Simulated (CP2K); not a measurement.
# Si5H10 (SMILES [SiH2]1[SiH2][SiH2][SiH2][SiH2]1) at PM3

Aim: the vertical singlet–triplet gap of Si5H10 at PM3, from 2 runs. 

Program for the calculation: CP2K 2026.2.

4 further runs of the same task are left out: 4 set aside as unsound or not needed.

## (1) The structure to begin with

The species is Si5H10 (15 atoms), meant as a singlet with charge 0. SMILES: `[SiH2]1[SiH2][SiH2][SiH2][SiH2]1`. The coordinates come from a PBE0-D4/def2-TZVP relaxation. This is one conformer, not always the lowest.

Bond lengths: Si1–Si2 2.341 Å, Si2–Si3 2.341 Å, Si3–Si4 2.346 Å, Si1–Si5 2.350 Å, Si4–Si5 2.358 Å, Si1–H6 1.491 Å, Si1–H7 1.489 Å, Si2–H8 1.488 Å, Si2–H9 1.491 Å, Si3–H10 1.489 Å, Si3–H11 1.491 Å, Si4–H12 1.490 Å, Si4–H13 1.489 Å, Si5–H14 1.489 Å, Si5–H15 1.490 Å. Some angles: Si1–Si2–Si3 100.9°, Si2–Si1–Si5 103.6°, Si2–Si3–Si4 102.6°, Si3–Si4–Si5 105.3°, Si1–Si5–Si4 105.6°, Si1–Si2–H8 114.0°, Si1–Si2–H9 109.3°, Si3–Si2–H8 114.3°, Si3–Si2–H9 109.1°, Si2–Si1–H6 108.2°.

## (2) A single-point energy at PM3

The input, mol.inp:

```
&GLOBAL
    PROJECT_NAME mol
    RUN_TYPE ENERGY
    PRINT_LEVEL MEDIUM
&END GLOBAL

&FORCE_EVAL
    METHOD Quickstep
    &DFT
        &QS
            METHOD PM3
            EPS_DEFAULT 1.0E-10
            &SE
                &COULOMB
                    CUTOFF [angstrom] 50
                    RC_RANGE [angstrom] 0
                &END COULOMB
                &EXCHANGE
                    CUTOFF [angstrom] 50
                    RC_RANGE [angstrom] 0
                &END EXCHANGE
            &END SE
        &END QS
        &POISSON
            PERIODIC NONE
            POISSON_SOLVER ANALYTIC
        &END POISSON
        &SCF
            SCF_GUESS ATOMIC
            EPS_SCF 1.0E-06
            MAX_SCF 50
            &OT
                MINIMIZER DIIS
                PRECONDITIONER FULL_SINGLE_INVERSE
            &END OT
            &OUTER_SCF
                EPS_SCF 1.0E-06
                MAX_SCF 10
            &END OUTER_SCF
        &END SCF
        &PRINT
            &MOMENTS
                PERIODIC F
                REFERENCE COM
                MAX_MOMENT 1
            &END MOMENTS
            &MO_CUBES
                NLUMO 1
                NHOMO -1
                WRITE_CUBE F
            &END MO_CUBES
            &HIRSHFELD OFF
            &END HIRSHFELD
        &END PRINT
    &END DFT
    &SUBSYS
        &CELL
            ABC 17.1 17 18
            PERIODIC NONE
        &END CELL
        &COORD
            Si    -1.084060     1.459050     0.707660
            Si    -0.059090    -0.250640     1.935200
            Si     1.685310    -0.847370     0.493250
            Si     0.606660    -0.977730    -1.585910
            Si    -1.132210     0.611030    -1.483210
            H     -0.194180     2.654660     0.740620
            H     -2.428560     1.852980     1.210560
            H      0.385250     0.161940     3.294480
            H     -1.000910    -1.399120     2.063570
            H      2.395090    -2.100510     0.869400
            H      2.671440     0.270290     0.461680
            H      0.014450    -2.335600    -1.746080
            H      1.530020    -0.729740    -2.727130
            H     -0.952370     1.690690    -2.492650
            H     -2.436840    -0.059940    -1.741430
        &END COORD
        &TOPOLOGY
            &CENTER_COORDINATES
            &END CENTER_COORDINATES
        &END TOPOLOGY
    &END SUBSYS
&END FORCE_EVAL
```

The run is started by

```sh
$ OMP_NUM_THREADS=1 cp2k.psmp -i mol.inp -o mol.out
```

Output:

```text
CP2K| version string:                                       CP2K version 2026.2
[...]
 GLOBAL| Method name                                                        CP2K
[...]
 GLOBAL| Run type                                                         ENERGY
[...]
                             - Atoms:                                         15
[...]
                             - Spherical basis functions:                     30
[...]
 Number of electrons:                                                         30
[...]
     1 OT DIIS     0.80E-01    0.0     0.15686720       -14.8040052950 -1.48E+01
[...]
     9 OT DIIS     0.80E-01    0.0     0.00000052       -18.9244105405 -2.92E-10
  *** SCF run converged in     9 steps ***
  Core-core repulsion energy [eV]:                           1512.21969615506941
  Core Hamiltonian energy [eV]:                              -691.32074591826211
  Two-electron integral energy [eV]:                        -2671.71669942583867
  Electronic energy [eV]:                                   -2027.17909563118178
  Total energy [eV]:                                         -514.95939947611203
  Atomic reference energy [eV]:                               515.76901823127093
  Heat of formation [kcal/mol]:                                18.67025350818403
[...]
 SE_DIPOLE| Moment [Debye]         -0.01723272       0.00227740      -0.05654886
 SE_DIPOLE| Derivative [a.u.]       0.00000000       0.00000000       0.00000000
 *** WARNING in qs_scf_post_se.F:140 :: Printing of MO cube files not ***
 *** implemented for Semi-Empirical method.                           ***
 ENERGY| Total FORCE_EVAL ( QS ) energy [hartree]            -18.924410540481865
[...]
```

Run time: 4.2 s. Hardware: 1 thread of AMD EPYC (Zen 3), shared host; peak memory 0.35 GiB.

## (3) The triplet

The input, job.inp:

```
&GLOBAL
   PROJECT_NAME job
   RUN_TYPE ENERGY
   PRINT_LEVEL MEDIUM
&END GLOBAL

&FORCE_EVAL
   METHOD QS
   &DFT
      MULTIPLICITY 3
      UNRESTRICTED_KOHN_SHAM T
      &QS
         METHOD PM3
         EPS_DEFAULT 1.0E-10
         &SE
            &COULOMB
               CUTOFF [angstrom] 50
               RC_RANGE [angstrom] 0
            &END COULOMB
            &EXCHANGE
               CUTOFF [angstrom] 50
               RC_RANGE [angstrom] 0
            &END EXCHANGE
         &END SE
      &END QS
      # cluster boundary conditions
      &POISSON
         PERIODIC NONE
         POISSON_SOLVER ANALYTIC
      &END POISSON
      &SCF
         SCF_GUESS ATOMIC
         EPS_SCF 1.0E-06
         MAX_SCF 50
         &OT
            MINIMIZER DIIS
            PRECONDITIONER FULL_SINGLE_INVERSE
         &END OT
         &OUTER_SCF
            EPS_SCF 1.0E-06
            MAX_SCF 10
         &END OUTER_SCF
      &END SCF
      # extra output
      &PRINT
         &MOMENTS
            PERIODIC F
            REFERENCE COM
            MAX_MOMENT 1
         &END MOMENTS
         &MO_CUBES
            NLUMO 1
            NHOMO -1
            WRITE_CUBE F
         &END MO_CUBES
         &HIRSHFELD OFF
         &END HIRSHFELD
      &END PRINT
   &END DFT
   &SUBSYS
      &CELL
         ABC 17.1 17 18
         PERIODIC NONE
      &END CELL
      &COORD
         Si    -1.084060     1.459050     0.707660
         Si    -0.059090    -0.250640     1.935200
         Si     1.685310    -0.847370     0.493250
         Si     0.606660    -0.977730    -1.585910
         Si    -1.132210     0.611030    -1.483210
         H     -0.194180     2.654660     0.740620
         H     -2.428560     1.852980     1.210560
         H      0.385250     0.161940     3.294480
         H     -1.000910    -1.399120     2.063570
         H      2.395090    -2.100510     0.869400
         H      2.671440     0.270290     0.461680
         H      0.014450    -2.335600    -1.746080
         H      1.530020    -0.729740    -2.727130
         H     -0.952370     1.690690    -2.492650
         H     -2.436840    -0.059940    -1.741430
      &END COORD
      &TOPOLOGY
         &CENTER_COORDINATES
         &END CENTER_COORDINATES
      &END TOPOLOGY
   &END SUBSYS
&END FORCE_EVAL
```

The run is started by

```sh
$ OMP_NUM_THREADS=1 cp2k.psmp -i job.inp > job.out 2>&1
```

Output:

```text
CP2K| version string:                                       CP2K version 2026.2
[...]
 GLOBAL| Method name                                                        CP2K
[...]
 GLOBAL| Run type                                                         ENERGY
[...]
                             - Atoms:                                         15
[...]
                             - Spherical basis functions:                     30
[...]
 Number of electrons:                                                         16
[...]
     1 OT DIIS     0.80E-01    0.1     0.07870510       -14.8111970193 -1.48E+01
[...]
    28 OT DIIS     0.80E-01    0.1     0.00000100       -18.8296883489 -1.44E-10
  *** SCF run converged in    28 steps ***
  Core-core repulsion energy [eV]:                           1512.21969615506941
  Core Hamiltonian energy [eV]:                              -688.78606786553678
  Two-electron integral energy [eV]:                        -2671.63101170300752
  Electronic energy [eV]:                                   -2024.60157371704031
  Total energy [eV]:                                         -512.38187756197101
  Atomic reference energy [eV]:                               515.76901823127093
  Heat of formation [kcal/mol]:                                78.10932560634799
[...]
 SE_DIPOLE| Moment [Debye]          0.03593816       0.06995311      -0.23760552
 SE_DIPOLE| Derivative [a.u.]       0.00000000       0.00000000       0.00000000
 *** WARNING in qs_scf_post_se.F:140 :: Printing of MO cube files not ***
 *** implemented for Semi-Empirical method.                           ***
 ENERGY| Total FORCE_EVAL ( QS ) energy [hartree]            -18.829688348926730
[...]
```

Run time: 6.9 s. Hardware: 1 thread of AMD EPYC (Zen 3), shared host; peak memory 0.35 GiB.

## (4) Summary of results

At PM3:

| quantity | value |
| --- | --- |
| singlet: total energy | -18.92441 Eh |
| singlet: dipole moment | 0.06 D |
| singlet: heat of formation | 18.7 kcal/mol |
| triplet: total energy | -18.82969 Eh |
| triplet: dipole moment | 0.25 D |
| triplet: heat of formation | 78.1 kcal/mol |
| vertical energy of the triplet above the singlet | 2.578 eV |

What this shows: At this shape the triplet lies 2.58 eV (59 kcal/mol) above the singlet.
